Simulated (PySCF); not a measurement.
# C2N2S2Tm (Tm(NCS)2+): the cost of one run

The runs use PySCF 2.14.0; PBE0, Tm lcecp-1-SVP with ECP58, N def2-SVP, C def2-SVP, S def2-SVP; scalar-relativistic core potentials, no spin–orbit coupling.

1 further run of the same task is left out (for a known fault of the program).

## 1. The starting structure

7 atoms, charge 1, spin multiplicity 1.

Bond lengths: Tm1–N2 2.297 Å, Tm1–N5 2.297 Å, N2–C3 1.190 Å, C3–S4 1.610 Å, N5–C6 1.190 Å, C6–S7 1.610 Å. Angles: N2–Tm1–N5 131.8°, Tm1–N2–C3 180.0°, N2–C3–S4 180.0°, Tm1–N5–C6 180.0°, N5–C6–S7 180.0°.

As a file:

```xyz
7
charge 1, multiplicity 1
Tm    0.0000    0.0000    0.0000
N     2.0967    0.0000    0.9383
C     3.1829    0.0000    1.4244
S     4.6524    0.0000    2.0821
N    -2.0967    0.0000    0.9383
C    -3.1829    0.0000    1.4244
S    -4.6524    0.0000    2.0821
```

Formal oxidation states: Tm +3. Each metal's 12 4f electrons lie in its core potential, so multiplicities, spins and levels count the valence alone.

## 2. SCF at the start, singlet

run.py (the lines that set the calculation) reads:

```python
mol = gto.M(atom='''
Tm     0.00000     0.00000     0.00000
N      2.09670     0.00000     0.93830
C      3.18290     0.00000     1.42440
S      4.65240     0.00000     2.08210
N     -2.09670     0.00000     0.93830
C     -3.18290     0.00000     1.42440
S     -4.65240     0.00000     2.08210''',
    basis={'Tm': 'lcecp-1-SVP', 'N': 'def2-SVP', 'C': 'def2-SVP', 'S': 'def2-SVP'},
    ecp={'Tm': 'lcecp-1-SVP'},
    charge=1, spin=0)
mf = dft.RKS(mol, xc='PBE0')
mf.grids.atom_grid = (50, 194)  # f atoms: unpruned, at least (60, 302)
mf = mf.density_fit()  # fitting sets: Tm AutoAux, N def2-universal-JKFIT, C def2-universal-JKFIT, S def2-universal-JKFIT
mf.conv_tol = 1e-08; mf.max_cycle = 55
mf.kernel(dm0)  # dm0: free metal ions and neutral atoms
```

Started as:

```bash
OMP_NUM_THREADS=2 python run.py
```

**Question.** How long does this run take on 2 threads of Intel Xeon Platinum 8488C (Sapphire Rapids), shared host, and how much memory does it need?

About 4.6 s, with a peak of 0.63 GiB.
